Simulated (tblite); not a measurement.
# GFN2-xTB run of C4H7Al (SMILES CC#C[CH2][AlH2])

Aim: the energy change on altering one bond length of C4H7Al at GFN2-xTB, from 2 runs. 

The calculation is run with tblite 0.8.0.

16 further runs of the same task are left out: 16 set aside as unsound or not needed.

## Step 1: The system as given

C4H7Al has 12 atoms, charge 0, and is taken as a singlet. SMILES: `CC#C[CH2][AlH2]`. The shape comes from GFN2-xTB, which is rough for such elements, and wasn't checked as a minimum.

Bond lengths: C1–C2 1.449 Å, C2–C3 1.204 Å, C3–C4 1.456 Å, C4–Al5 2.007 Å, C1–H6 1.090 Å, C1–H7 1.091 Å, C1–H8 1.090 Å, C4–H9 1.098 Å, C4–H10 1.098 Å, Al5–H11 1.548 Å, Al5–H12 1.552 Å. Some angles: C1–C2–C3 176.4°, C2–C3–C4 177.7°, C3–C4–Al5 96.4°, C2–C1–H6 110.1°, C2–C1–H7 110.0°, C2–C1–H8 110.2°, C3–C4–H9 109.3°, C3–C4–H10 109.5°, Al5–C4–H9 117.3°, Al5–C4–H10 116.9°.

## Step 2: Energy and gradient at GFN2-xTB

start.xyz

```xyz
12

C     -1.720750    -0.460870     1.735780
C     -0.582810    -0.057940     0.933550
C      0.391760     0.307850     0.328740
C      1.550490     0.722090    -0.449740
Al     0.953590    -0.085250    -2.187270
H     -2.260830     0.417730     2.088500
H     -1.384660    -1.037050     2.598500
H     -2.398610    -1.076030     1.144450
H      2.460780     0.313870     0.008370
H      1.641960     1.815680    -0.415590
H     -0.367700    -0.889900    -2.252040
H      1.716760     0.029820    -3.533240
```

run.py

```python
import json
import numpy as np
from ase.io import read
from tblite.ase import TBLite
from ase.units import Hartree
from ase.units import Debye

atoms = read("start.xyz")
start = atoms.get_positions()

atoms.calc = TBLite(method="GFN2-xTB", accuracy=0.1, spin_polarization=1.0, verbosity=0)
print(f"Potential energy: {atoms.get_potential_energy() / Hartree:.6f} Eh")
print(f"Dipole: {np.linalg.norm(atoms.get_dipole_moment()) / Debye:.4f} D")
for a, q in zip(atoms, atoms.get_charges()):
    print(f"{a.symbol}{a.index + 1} {q:+.4f}")
print("Forces (eV/angstrom):")
for a, F in zip(atoms, atoms.get_forces()):
    print(f"{a.symbol:<2} {F[0]:11.6f} {F[1]:11.6f} {F[2]:11.6f}")
json.dump(dict(energy=atoms.get_potential_energy(), forces=atoms.get_forces().tolist(), dipole=atoms.get_dipole_moment().tolist(), charges=atoms.get_charges().tolist(),
               symbols=atoms.get_chemical_symbols(), start=start.tolist(), final=atoms.positions.tolist()), open("results.json", "w"))
```

Launch:

```bash
$ python run.py
```

Standard output:

```text
Potential energy: -13.120206 Eh
Dipole: 1.6175 D
C1 -0.0845
C2 -0.0553
C3 -0.0458
C4 -0.1465
Al5 +0.3677
H6 +0.0502
H7 +0.0503
H8 +0.0529
H9 +0.0650
H10 +0.0652
H11 -0.1554
H12 -0.1637
Forces (eV/angstrom):
C     0.003958   -0.011160    0.002338
C     0.007409   -0.004045   -0.019733
C    -0.002361    0.000729    0.009426
C    -0.016996   -0.002501    0.012063
Al    0.001293   -0.000322   -0.017483
H    -0.000054    0.008291    0.001072
H    -0.003038    0.003610   -0.004133
H     0.003321    0.002902    0.003602
H     0.008796   -0.001291   -0.000245
H     0.000820    0.005016    0.000070
H    -0.002331   -0.000279    0.003956
H    -0.000817   -0.000950    0.009068
```

It took 0.71 s on 1 thread of Intel Xeon at 2.70GHz, shared host.

## Step 3: The distorted shape, same level

script.py

```python
import json
import numpy as np
from ase import Atom, Atoms
from tblite.ase import TBLite
from ase.units import kcal, mol as mol_
from ase.units import Debye

mol = Atoms([
    Atom("C", (-1.835235, -0.478132, 1.937692)),
    Atom("C", (-0.697295, -0.075202, 1.135462)),
    Atom("C", (0.277275, 0.290588, 0.530652)),
    Atom("C", (1.436005, 0.704828, -0.247828)),
    Atom("Al", (0.839105, -0.102512, -1.985358)),
    Atom("H", (-2.375315, 0.400468, 2.290412)),
    Atom("H", (-1.499145, -1.054312, 2.800412)),
    Atom("H", (-2.513095, -1.093292, 1.346362)),
    Atom("H", (2.346295, 0.296608, 0.210282)),
    Atom("H", (1.527475, 1.798418, -0.213678)),
    Atom("H", (-0.482185, -0.907162, -2.050128)),
    Atom("H", (1.716760, 0.029820, -3.533240)),
])
start = mol.get_positions()

mol.calc = TBLite(
    method="GFN2-xTB",
    charge=0,
    multiplicity=1,
    accuracy=0.1,
    spin_polarization=1.0,
    verbosity=0,
)
print(f"Energy: {mol.get_potential_energy() / (kcal / mol_):.6f} kcal/mol")
print(f"Dipole: {np.linalg.norm(mol.get_dipole_moment()) / Debye:.4f} D")
print("Charges:", np.round(mol.get_charges(), 4))
print("Forces (eV/angstrom):")
for a, F in zip(mol, mol.get_forces()):
    print(f"{a.symbol:<2} {F[0]:11.6f} {F[1]:11.6f} {F[2]:11.6f}")
json.dump(dict(energy=mol.get_potential_energy(), forces=mol.get_forces().tolist(), dipole=mol.get_dipole_moment().tolist(), charges=mol.get_charges().tolist(),
               symbols=mol.get_chemical_symbols(), start=start.tolist(), final=mol.positions.tolist()), open("results.json", "w"))
```

Launch:

```bash
$ python script.py
```

Standard output:

```text
Energy: -8228.261529 kcal/mol
Dipole: 2.2346 D
Charges: [-0.0852 -0.0516 -0.0425 -0.1417  0.3682  0.0516  0.0517  0.0544  0.0669
  0.067  -0.1416 -0.1971]
Forces (eV/angstrom):
C     0.007045   -0.009049    0.003062
C    -0.037898   -0.023274    0.001930
C     0.017753    0.008785   -0.001984
C    -0.007136    0.016383    0.055280
Al    0.695640    0.081260   -1.322892
H     0.001485    0.007320   -0.000368
H    -0.002512    0.004555   -0.006370
H     0.005604    0.004609    0.004811
H     0.009959   -0.000090   -0.016534
H     0.006096   -0.002954   -0.015636
H     0.024607    0.018484    0.011759
H    -0.720644   -0.106029    1.286943
```

It took 0.27 s on 1 thread of Intel Xeon at 2.70GHz, shared host.

## Step 4: Results

At GFN2-xTB:

| quantity | value |
| --- | --- |
| first shape: total energy | -13.12021 Eh |
| first shape: dipole moment | 1.62 D |
| first shape: largest force on an atom | 0.021 eV/Å |
| distorted shape: total energy | -13.11257 Eh |
| distorted shape: dipole moment | 2.23 D |
| distorted shape: largest force on an atom | 1.497 eV/Å |
| energy change with the Al5–H12 bond stretched from 1.552 to 1.784 Å | 0.208 eV |

**Reading.** With the Al5–H12 bond stretched from 1.552 to 1.784 Å the energy rises by 0.21 eV (4.8 kcal/mol).
